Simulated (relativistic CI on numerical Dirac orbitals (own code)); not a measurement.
# Og¹⁶⁺: one ion under different settings

How much do the settings matter for Og¹⁶⁺? One ion, several inputs.

Method: Dirac-Coulomb-Breit CI, KLI orbitals optimised for each configuration, model QED (radiative potential, 1s self-energy scaled to tabulated hydrogen-like ionisation energies), numerical settings as typed. Code: relativistic CI on numerical Dirac orbitals (own code) version 3.

### 1 What is computed

| Quantity | Value |
| --- | --- |
| ion | Og¹⁶⁺ (Og XVII) |
| nuclear charge | 118 |
| electrons | 102 |
| isotope | A = 295 |

### 2 The usual input

Settings, as recorded:

```ini
atom Og  Z=118  charge=16  electrons=102
nucleus A=295  rms_radius_fm=6.1352
hamiltonian dirac-coulomb  breit=on  qed=on  c_scale=1
orbitals kli  potential=per-configuration
slater_scale 1
correlation none
mixing on
grid step=0.0125 r_max=15.3
scf mixing=0.4 start=green max_iterations=150 tolerance=2e-08 node_fill=0.05
configurations
  [Rn] 5f14 6d2
end
```

On the command line:

```bash
python run_levels.py task.json out
```

The settings of every run stand in task.json; they run in order.

From the run's result record (rounded, not every field):

```text
{
  "status": "converged",
  "levels [i, E_cm, J2, conf, term, w_term, w_jj]": [
    [0, 0, 4, "6d2", "3F", 0.7497, 0.9922],
    [1, 29382.673, 0, "6d2", "3P", 0.7275, 0.9817],
    [2, 71738.281, 6, "6d2", "3F", 1, 1],
    [3, 85459.632, 4, "6d2", "3P", 0.4953, 0.9915],
    [4, 90042.112, 2, "6d2", "3P", 1, 1],
    [5, 90351.545, 8, "6d2", "1G", 0.6618, 0.9756],
    [6, 155143.37, 8, "6d2", "3F", 0.6618, 0.9756],
    [7, 164749.89, 4, "6d2", "3P", 0.4749, 0.9984],
    [8, 196847.29, 0, "6d2", "1S", 0.7275, 0.9817]
  ],
  "total_energy [Ha]": -54566.034731,
  "n_levels_all": 9,
  "overlap": 4.28188e-11,
  "scf_iterations": [12],
  "orbital_energies [Ha]": {"1s": -8143.31, "2s": -1708.57, "2p1/2": -1675.84, "2p3/2": -1134.31, "3s": -471.747, "3p1/2": -453.533, "3p3/2": -321.413, "3d3/2": -290.786, "3d5/2": -269.912, "4s": -146.413, "4p1/2": -136.98, "4p3/2": -98.5961, "4d3/2": -83.528, "4d5/2": -77.7227, "4f5/2": -58.0844, "4f7/2": -56.3477, "5s": -47.8633, "5p1/2": -43.4489, "5p3/2": -32.0617, "5d3/2": -25.5108, "5d5/2": -23.9612, "5f5/2": -16.066, "5f7/2": -15.6979, "6s": -18.0945, "6p1/2": -16.3021, "6p3/2": -13.2354, "6d3/2": -10.8066, "6d5/2": -10.4263},
  "configurations [conf, odd, states, E_av_Ha, breit_Ha, qed_Ha]": [
    ["6d2", 0, 45, -54732.86831, 98.94, 68.34]
  ],
  "scf_steps of the first configuration [iteration, E_Ha, residual, outer_eigenvalue_Ha]": [
    [1, -54293.85985, 7.48, -20.61],
    [2, -54661.66243, 3.14, -14.22],
    [3, -54730.6102, 0.492, -10.76],
    [4, -54732.35603, 0.32, -10.81],
    [5, -54732.86234, 0.0609, -10.48],
    [6, -54732.86437, 0.00969, -10.42],
    [7, -54732.86704, 0.00375, -10.42],
    [8, -54732.86834, 8.6e-05, -10.43],
    [9, -54732.86833, 4.63e-05, -10.43],
    [10, -54732.86831, 2.19e-06, -10.43],
    [11, -54732.86831, 8.64e-08, -10.43],
    [12, -54732.86831, 3.13e-09, -10.43]
  ]
}
```

Wall time 0.14 s (1 thread of Neoverse-V2, shared host).

### 3 Speed-of-light factor 1.25

The settings differ from step 2 so:

```diff
@@ -2,3 +2,3 @@
 nucleus A=295  rms_radius_fm=6.1352
-hamiltonian dirac-coulomb  breit=on  qed=on  c_scale=1
+hamiltonian dirac-coulomb  breit=on  qed=on  c_scale=1.25
 orbitals kli  potential=per-configuration
```

Main fields:

```text
{
  "status": "converged",
  "levels [i, E_cm, J2, conf, term, w_term]": [
    [0, 0, 4, "6d2", "3F", 0.7826],
    [1, 28137.477, 0, "6d2", "3P", 0.7799],
    [2, 45765.129, 6, "6d2", "3F", 1],
    [3, 59809.04, 4, "6d2", "3P", 0.4892],
    [4, 63385.656, 8, "6d2", "1G", 0.5608],
    [5, 64108.415, 2, "6d2", "3P", 1],
    [6, 103948, 8, "6d2", "3F", 0.5608],
    [7, 112622.2, 4, "6d2", "3P", 0.4876],
    "... 1 more rows left out ..."
  ],
  "total_energy [Ha]": -50521.328921,
  "n_levels_all": 9,
  "overlap": 4.61563e-11,
  "scf_iterations": [12],
  "orbital_energies [Ha]": {"1s": -7191.41, "2s": -1422.16, "2p1/2": -1385.93, "2p3/2": -1128.47, "3s": -396.908, "3p1/2": -379.063, "3p3/2": -316.655, "3d3/2": -287.363, "3d5/2": -274.259, "4s": -124.209, "4p1/2": -115.399, "4p3/2": -97.2305, "4d3/2": -82.6929, "4d5/2": -79.0649, "4f5/2": -59.5341, "4f7/2": -58.3884, "5s": -41.1273, "5p1/2": -37.1278, "5p3/2": -31.7532, "5d3/2": -25.3888, "5d5/2": -24.4164, "5f5/2": -16.4848, "5f7/2": -16.238, "6s": -16.2092, "6p1/2": -14.6257, "6p3/2": -13.1771, "6d3/2": -10.8, "6d5/2": -10.5606},
  "configurations [conf, odd, states, E_av_Ha, breit_Ha, qed_Ha]": [
    ["6d2", 0, 45, -50620.12406, 55.15, 43.96]
  ],
  "scf_steps of the first configuration [iteration, E_Ha, residual, outer_eigenvalue_Ha]": [
    [1, -50271.25223, 6.9, -20.28],
    [2, -50564.08747, 2.83, -14.25],
    [3, -50618.57362, 0.425, -10.89],
    [4, -50619.7778, 0.248, -10.92],
    [5, -50620.1215, 0.0447, -10.6],
    [6, -50620.12182, 0.00758, -10.56],
    [7, -50620.12336, 0.00268, -10.56],
    [8, -50620.12408, 8.39e-05, -10.56],
    [9, -50620.12407, 3.43e-05, -10.56],
    [10, -50620.12406, 1.82e-06, -10.56],
    [11, -50620.12406, 4.64e-08, -10.56],
    [12, -50620.12406, 2.3e-09, -10.56]
  ]
}
```

Wall time 0.14 s (1 thread of Neoverse-V2, shared host).

A changed speed of light describes a fictitious ion. The QED potentials keep the true α.

### 4 Slater scale 1.2, potential mixing 0.9, iteration limit 20

Settings, as recorded:

```ini
atom Og  Z=118  charge=16  electrons=102
nucleus A=295  rms_radius_fm=6.1352
hamiltonian dirac-coulomb  breit=on  qed=on  c_scale=1
orbitals kli  potential=per-configuration
slater_scale 1.2
correlation none
mixing on
grid step=0.0125 r_max=15.3
scf mixing=0.9 start=green max_iterations=20 tolerance=2e-08 node_fill=0.05
configurations
  [Rn] 5f14 6d2
end
```

Main fields:

```text
{
  "status": "converged",
  "levels [i, E_cm, J2, conf, term, w_term]": [
    [0, 0, 4, "6d2", "3F", 0.7628],
    [1, 34746.622, 0, "6d2", "3P", 0.7485],
    [2, 70968.544, 6, "6d2", "3F", 1],
    [3, 87547.033, 4, "6d2", "3P", 0.4932],
    [4, 92846.297, 8, "6d2", "1G", 0.626],
    [5, 92926.835, 2, "6d2", "3P", 1],
    [6, 156194.12, 8, "6d2", "3F", 0.626],
    [7, 167289.57, 4, "6d2", "3P", 0.4798],
    "... 1 more rows left out ..."
  ],
  "total_energy [Ha]": -54566.042148,
  "n_levels_all": 9,
  "overlap": 4.28185e-11,
  "scf_iterations": [10],
  "orbital_energies [Ha]": {"1s": -8143.31, "2s": -1708.57, "2p1/2": -1675.84, "2p3/2": -1134.31, "3s": -471.747, "3p1/2": -453.533, "3p3/2": -321.413, "3d3/2": -290.786, "3d5/2": -269.912, "4s": -146.413, "4p1/2": -136.98, "4p3/2": -98.5961, "4d3/2": -83.528, "4d5/2": -77.7227, "4f5/2": -58.0844, "4f7/2": -56.3477, "5s": -47.8633, "5p1/2": -43.4489, "5p3/2": -32.0617, "5d3/2": -25.5108, "5d5/2": -23.9612, "5f5/2": -16.066, "5f7/2": -15.6979, "6s": -18.0945, "6p1/2": -16.3021, "6p3/2": -13.2354, "6d3/2": -10.8066, "6d5/2": -10.4263},
  "configurations [conf, odd, states, E_av_Ha, breit_Ha, qed_Ha]": [
    ["6d2", 0, 45, -54732.86831, 98.94, 68.34]
  ],
  "scf_steps of the first configuration [iteration, E_Ha, residual, outer_eigenvalue_Ha]": [
    [1, -54293.85985, 7.48, -20.61],
    [2, -54603.98032, 5.09, -9.093],
    [3, -54731.10647, 0.593, -11.2],
    [4, -54732.72106, 0.2, -10.61],
    [5, -54732.86759, 0.00186, -10.43],
    [6, -54732.86835, 0.000108, -10.43],
    [7, -54732.86831, 1.31e-05, -10.43],
    [8, -54732.86831, 2.63e-06, -10.43],
    [9, -54732.86831, 2.58e-08, -10.43],
    [10, -54732.86831, 2.12e-09, -10.43]
  ]
}
```

Wall time 0.13 s (1 thread of Neoverse-V2, shared host).

### 5 Potential mixing 0.05, end of the grid 7.65, Breit term off

Settings, as recorded:

```ini
atom Og  Z=118  charge=16  electrons=102
nucleus A=295  rms_radius_fm=6.1352
hamiltonian dirac-coulomb  breit=off  qed=on  c_scale=1
orbitals kli  potential=per-configuration
slater_scale 1
correlation none
mixing on
grid step=0.0125 r_max=7.65
scf mixing=0.05 start=green max_iterations=150 tolerance=2e-08 node_fill=0.05
configurations
  [Rn] 5f14 6d2
end
```

Main fields:

```text
{
  "status": "converged",
  "levels [i, E_cm, J2, conf, term, w_term]": [
    [0, 0, 4, "6d2", "3F", 0.7487],
    [1, 29384.541, 0, "6d2", "3P", 0.7257],
    [2, 72951.763, 6, "6d2", "3F", 1],
    [3, 86658.142, 4, "6d2", "3P", 0.4954],
    [4, 91224.06, 2, "6d2", "3P", 1],
    [5, 91618.312, 8, "6d2", "1G", 0.6645],
    [6, 157553.56, 8, "6d2", "3F", 0.6645],
    [7, 167162.63, 4, "6d2", "3P", 0.4746],
    "... 1 more rows left out ..."
  ],
  "total_energy [Ha]": -54664.982782,
  "n_levels_all": 9,
  "overlap": 4.28187e-11,
  "scf_iterations": [14],
  "orbital_energies [Ha]": {"1s": -8143.31, "2s": -1708.57, "2p1/2": -1675.84, "2p3/2": -1134.31, "3s": -471.747, "3p1/2": -453.533, "3p3/2": -321.413, "3d3/2": -290.786, "3d5/2": -269.912, "4s": -146.413, "4p1/2": -136.98, "4p3/2": -98.5961, "4d3/2": -83.528, "4d5/2": -77.7227, "4f5/2": -58.0844, "4f7/2": -56.3477, "5s": -47.8633, "5p1/2": -43.4489, "5p3/2": -32.0617, "5d3/2": -25.5108, "5d5/2": -23.9612, "5f5/2": -16.066, "5f7/2": -15.6979, "6s": -18.0945, "6p1/2": -16.3021, "6p3/2": -13.2354, "6d3/2": -10.8066, "6d5/2": -10.4263},
  "configurations [conf, odd, states, E_av_Ha, breit_Ha, qed_Ha]": [
    ["6d2", 0, 45, -54732.86831, 0, 68.34]
  ],
  "scf_steps of the first configuration [iteration, E_Ha, residual, outer_eigenvalue_Ha]": [
    [1, -54293.85985, 7.48, -20.61],
    [2, -54353.47041, 6.98, -19.69],
    [3, -54722.98897, 1.21, -10.81],
    [4, -54729.36492, 0.725, -11.25],
    [5, -54731.2118, 0.573, -10.62],
    [6, -54732.81618, 0.12, -10.54],
    [7, -54732.87014, 0.0374, -10.45],
    [8, -54732.86519, 0.00768, -10.42],
    [9, -54732.86778, 0.00139, -10.43],
    [10, -54732.86836, 0.000185, -10.43],
    [11, -54732.86832, 1.58e-05, -10.43],
    [12, -54732.86831, 6.3e-06, -10.43],
    [13, -54732.86831, 1.02e-06, -10.43],
    [14, -54732.86831, 1.68e-08, -10.43]
  ]
}
```

Run time: 0.14 s. Hardware: 1 thread of Neoverse-V2, shared host.

### 6 Speed-of-light factor 2, nuclear radius 7.9758

Settings, as recorded:

```ini
atom Og  Z=118  charge=16  electrons=102
nucleus A=295  rms_radius_fm=7.9758
hamiltonian dirac-coulomb  breit=on  qed=on  c_scale=2
orbitals kli  potential=per-configuration
slater_scale 1
correlation none
mixing on
grid step=0.0125 r_max=15.3
scf mixing=0.4 start=green max_iterations=150 tolerance=2e-08 node_fill=0.05
configurations
  [Rn] 5f14 6d2
end
```

Main fields:

```text
{
  "status": "converged",
  "levels [i, E_cm, J2, conf, term, w_term]": [
    [0, 0, 4, "6d2", "3F", 0.879],
    [1, 16145.083, 6, "6d2", "3F", 1],
    [2, 24518.531, 0, "6d2", "3P", 0.9086],
    [3, 28295.458, 8, "6d2", "3F", 0.828],
    [4, 31049.861, 4, "6d2", "3P", 0.4578],
    [5, 34474.851, 2, "6d2", "3P", 1],
    [6, 49081.286, 8, "6d2", "1G", 0.828],
    [7, 52581.334, 4, "6d2", "3P", 0.534],
    "... 1 more rows left out ..."
  ],
  "total_energy [Ha]": -47631.720569,
  "n_levels_all": 9,
  "overlap": 6.23599e-11,
  "scf_iterations": [12],
  "orbital_energies [Ha]": {"1s": -6516.85, "2s": -1229.13, "2p1/2": -1198.5, "2p3/2": -1118.72, "3s": -345.276, "3p1/2": -329.707, "3p3/2": -310.588, "3d3/2": -282.666, "3d5/2": -277.684, "4s": -108.748, "4p1/2": -100.996, "4p3/2": -95.4294, "4d3/2": -81.4577, "4d5/2": -80.086, "4f5/2": -60.7338, "4f7/2": -60.2761, "5s": -36.4761, "5p1/2": -32.9599, "5p3/2": -31.3175, "5d3/2": -25.163, "5d5/2": -24.7941, "5f5/2": -16.8639, "5f7/2": -16.7639, "6s": -14.9169, "6p1/2": -13.526, "6p3/2": -13.0804, "6d3/2": -10.7644, "6d5/2": -10.6731},
  "configurations [conf, odd, states, E_av_Ha, breit_Ha, qed_Ha]": [
    ["6d2", 0, 45, -47681.52961, 19.54, 30.42]
  ],
  "scf_steps of the first configuration [iteration, E_Ha, residual, outer_eigenvalue_Ha]": [
    [1, -47399.74789, 6.38, -19.94],
    [2, -47636.30103, 2.65, -14.26],
    [3, -47680.4164, 0.369, -10.99],
    [4, -47681.28011, 0.224, -11.01],
    [5, -47681.52815, 0.0312, -10.7],
    [6, -47681.52835, 0.006, -10.67],
    [7, -47681.52924, 0.00191, -10.67],
    [8, -47681.52962, 8.31e-05, -10.67],
    [9, -47681.52961, 2.81e-05, -10.67],
    [10, -47681.52961, 1.4e-06, -10.67],
    [11, -47681.52961, 3.04e-08, -10.67],
    [12, -47681.52961, 1.56e-09, -10.67]
  ]
}
```

It took 0.14 s on 1 thread of Neoverse-V2, shared host.

A changed speed of light describes a fictitious ion. The QED potentials keep the true α.

### 7 Slater scale 0

Settings, as recorded:

```ini
atom Og  Z=118  charge=16  electrons=102
nucleus A=295  rms_radius_fm=6.1352
hamiltonian dirac-coulomb  breit=on  qed=on  c_scale=1
orbitals kli  potential=per-configuration
slater_scale 0
correlation none
mixing on
grid step=0.0125 r_max=15.3
scf mixing=0.4 start=green max_iterations=72 tolerance=2e-08 node_fill=0.05
configurations
  [Rn] 5f14 6d2
end
```

Main fields:

```text
{
  "status": "converged",
  "levels [i, E_cm, J2, conf, term, w_term]": [
    [0, 0, 4, "6d2", "3F", 0.672],
    [1, 34.993057, 0, "6d2", "3P", 0.6001],
    [2, 76312.858, 8, "6d2", "1G", 0.8],
    [3, 76336.024, 6, "6d2", "3F", 1],
    [4, 76343.219, 4, "6d2", "3P", 0.504],
    [5, 76367.558, 2, "6d2", "3P", 1],
    [6, 152952.69, 8, "6d2", "3F", 0.8],
    [7, 152978.04, 4, "6d2", "1D", 0.48],
    "... 1 more rows left out ..."
  ],
  "total_energy [Ha]": -54566.001062,
  "n_levels_all": 9,
  "overlap": 4.28188e-11,
  "scf_iterations": [12],
  "orbital_energies [Ha]": {"1s": -8143.31, "2s": -1708.57, "2p1/2": -1675.84, "2p3/2": -1134.31, "3s": -471.747, "3p1/2": -453.533, "3p3/2": -321.413, "3d3/2": -290.786, "3d5/2": -269.912, "4s": -146.413, "4p1/2": -136.98, "4p3/2": -98.5961, "4d3/2": -83.528, "4d5/2": -77.7227, "4f5/2": -58.0844, "4f7/2": -56.3477, "5s": -47.8633, "5p1/2": -43.4489, "5p3/2": -32.0617, "5d3/2": -25.5108, "5d5/2": -23.9612, "5f5/2": -16.066, "5f7/2": -15.6979, "6s": -18.0945, "6p1/2": -16.3021, "6p3/2": -13.2354, "6d3/2": -10.8066, "6d5/2": -10.4263},
  "configurations [conf, odd, states, E_av_Ha, breit_Ha, qed_Ha]": [
    ["6d2", 0, 45, -54732.86831, 98.94, 68.34]
  ],
  "scf_steps of the first configuration [iteration, E_Ha, residual, outer_eigenvalue_Ha]": [
    [1, -54293.85985, 7.48, -20.61],
    [2, -54661.66243, 3.14, -14.22],
    [3, -54730.6102, 0.492, -10.76],
    [4, -54732.35603, 0.32, -10.81],
    [5, -54732.86234, 0.0609, -10.48],
    [6, -54732.86437, 0.00969, -10.42],
    [7, -54732.86704, 0.00375, -10.42],
    [8, -54732.86834, 8.6e-05, -10.43],
    [9, -54732.86833, 4.63e-05, -10.43],
    [10, -54732.86831, 2.19e-06, -10.43],
    [11, -54732.86831, 8.64e-08, -10.43],
    [12, -54732.86831, 3.13e-09, -10.43]
  ]
}
```

Run time: 0.14 s. Hardware: 1 thread of Neoverse-V2, shared host.

This setting is unsound; the numbers are not properties of the ion.

### 8 The runs side by side

| setting | total energy less usual (Ha) | largest shift of a level among the lowest eight of both runs, same label and place (cm⁻¹) | SCF iterations | time | lowest level | kind of change |
| --- | --- | --- | --- | --- | --- | --- |
| usual | 0 | 0 | 12 | 0.14 s | 6d2 [6d3/2^2] J=2 | - |
| speed-of-light factor 1.25 | 4.04e+03 | 52100 | 12 | 0.14 s | 6d2 [6d3/2^2] J=2 | unphysical constant |
| Slater scale 1.2, potential mixing 0.9, iteration limit 20 | -0.00742 | 5360 | 10 | 0.13 s | 6d2 [6d3/2^2] J=2 | model term |
| potential mixing 0.05, end of the grid 7.65, Breit term off | -98.9 | 2410 | 14 | 0.14 s | 6d2 [6d3/2^2] J=2 | model term |
| speed-of-light factor 2, nuclear radius 7.9758 | 6.93e+03 | 112000 | 12 | 0.14 s | 6d2 3F2 | unphysical constant |
| Slater scale 0 | 0.0337 | 29300 | 12 | 0.14 s | 6d2 [6d3/2^2] J=2 | unsound |

### 9 Results

```
                    quantity              value
lowest level, usual settings  6d2 [6d3/2^2] J=2
                total energy     -54566.0347 Ha
            first excitation         29383 cm⁻¹
```

What this shows: Among the runs whose levels can be followed, they move most under «speed-of-light factor 2, nuclear radius 7.9758» (unphysical constant), by up to 112000 cm⁻¹. Only the listed configurations are in the model. The first configuration was taken from a lighter ion with as many electrons.
